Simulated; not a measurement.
# CH2NOSn (SMILES O=C=[N][SnH2]) at UMP2/def2-SVP (core potential)

Aim: the vertical doublet–quartet gap of CH2NOSn at UMP2/def2-SVP (core potential), from 2 runs. 

The calculation is run with an electronic-structure code.

117 further runs of the same task are left out: 117 set aside as unsound or not needed. Runs told in other sessions of the task aren't counted.

## (1) The molecule

CH2NOSn has 6 atoms, charge 0, and is taken as a doublet. As SMILES, `O=C=[N][SnH2]`. Geometry: relaxed at PBE0-D4/def2-TZVP.

Bond lengths: O1–C2 1.169 Å, C2–N3 1.200 Å, N3–Sn4 2.028 Å, Sn4–H5 1.720 Å, Sn4–H6 1.722 Å. Angles: O1–C2–N3 177.0°, C2–N3–Sn4 143.1°, N3–Sn4–H5 103.3°, N3–Sn4–H6 104.0°, H5–Sn4–H6 112.0°.

## (2) The energy at UMP2/def2-SVP (core potential)

Input file input.yaml:

```yaml
crystal:
  periodic: [false, false, false]
  atoms:
    - symbol: O
      position_ang: [1.570300, -2.129800, 1.227400]
    - symbol: C
      position_ang: [1.069400, -1.201300, 0.724700]
    - symbol: "N"
      position_ang: [0.608600, -0.217300, 0.215700]
    - symbol: Sn
      position_ang: [-1.068500, 0.526400, -0.649600]
    - symbol: H
      position_ang: [-0.474600, 1.299100, -2.067100]
    - symbol: H
      position_ang: [-1.663100, 1.659000, 0.502600]
basis:
  gaussian: {orbitals: def2-SVP}
magnetization: {spin_polarized: true, initial_magnetization: 1}
correlation: {method: mp2, frozen_orbitals: {C: 1, H: 0, "N": 1, O: 1, Sn: 4}}
accuracy: high
```

The run is started by

```bash
$ dft run input.yaml --threads 1 --pin off --max-ram 3480MiB --events-out events.jsonl --progress --plain --runs-dir runs
```

The log of the run:

```text
Warning: RAYON_NUM_THREADS=1 ignored (pool sized by the plan → 1); use --threads N
Functional definition: HF
  name "HF"
  exchange = exact_x
  correlation = 0
1794 factors; integrals over basis functions are off by at most 3.4e-9 eV
mean field evaluation 1: about -10379.5560 eV, gradient 2.5e1 eV
mean field evaluation 2: about -10379.6856 eV, gradient 2.5e1 eV
mean field evaluation 4: about -10382.3817 eV, gradient 2.3e0 eV
mean field evaluation 8: about -10382.4418 eV, gradient 3.0e-1 eV
mean field evaluation 16: about -10382.4436 eV, gradient 2.4e-5 eV
mean field -10382.44364854 eV, -381.5477666109 hartree, gradient 3.5e-8 eV, S^2 0.754687; 1 other end points of the search recorded, 0 dependent functions left out
7 core orbitals not correlated: weight in the atoms' cores, before any rotation towards them, 1.000 or more for the frozen orbitals, at most 0.000 for the correlated occupied ones
reference -10382.44364854 eV, -381.5477666109 hartree; 16, 15 occupied and 55, 56 virtual orbitals, 1794 factors
second order -15.07067274 eV of doubles, -0.00000000 eV of singles
Total energy: -10397.51432129 eV, -382.1016036190 hartree
```

It took 4.2 s on 1 thread of Arm Neoverse V1, shared host; peak memory 0.26 GiB.

## (3) The quartet

Input file job.yaml:

```yaml
crystal:
  periodic: [false, false, false]
  atoms:
    - {symbol: O, position_ang: [1.570300, -2.129800, 1.227400]}
    - {symbol: C, position_ang: [1.069400, -1.201300, 0.724700]}
    - {symbol: N, position_ang: [0.608600, -0.217300, 0.215700]}
    - {symbol: Sn, position_ang: [-1.068500, 0.526400, -0.649600]}
    - {symbol: H, position_ang: [-0.474600, 1.299100, -2.067100]}
    - {symbol: H, position_ang: [-1.663100, 1.659000, 0.502600]}
basis:
  gaussian: {orbitals: def2-SVP}
magnetization: {spin_polarized: true, initial_magnetization: 3}
correlation: {method: mp2, frozen_orbitals: {C: 1, H: 0, "N": 1, O: 1, Sn: 4}}
accuracy: high
```

The run is started by

```bash
$ dft run job.yaml --threads 1 --pin off --max-ram 3480MiB --events-out events.jsonl --progress --plain --runs-dir runs
```

The log of the run (excerpt; [...] marks lines left out):

```text
Warning: RAYON_NUM_THREADS=1 ignored (pool sized by the plan → 1); use --threads N
[... 2 set-up lines as earlier in the session ...]
[...]
1794 factors; integrals over basis functions are off by at most 3.4e-9 eV
[...]
mean field -10376.34313017 eV, -381.3235766956 hartree, gradient 8.2e-8 eV, S^2 3.866922; 11 other end points of the search recorded, 0 dependent functions left out
7 core orbitals not correlated: weight in the atoms' cores, before any rotation towards them, 1.000 or more for the frozen orbitals, at most 0.000 for the correlated occupied ones
reference -10376.34313017 eV, -381.3235766956 hartree; 17, 14 occupied and 54, 57 virtual orbitals, 1794 factors
second order -14.15257648 eV of doubles, -0.00000000 eV of singles
Total energy: -10390.49570664 eV, -381.8436742882 hartree
```

It took 18 s on 1 thread of Arm Neoverse V1, shared host; peak memory 0.38 GiB.

## (4) Outcome

At UMP2/def2-SVP (core potential), 7 core orbitals frozen:

| quantity | value |
| --- | --- |
| doublet: total energy | -382.10160 Eh |
| doublet: correlation energy (7 core orbitals frozen) | -553.8 mEh |
| doublet: ⟨S²⟩ of the reference determinant | 0.755 |
| quartet: total energy | -381.84367 Eh |
| quartet: correlation energy (7 core orbitals frozen) | -520.1 mEh |
| quartet: ⟨S²⟩ of the reference determinant | 3.867 |
| vertical energy of the quartet above the doublet | 7.019 eV |

In words: At this shape the quartet lies 7.02 eV (677 kJ/mol) above the doublet. ⟨S²⟩ (quartet) is 3.87 where a pure quartet has 3.75: the reference is spin-contaminated.
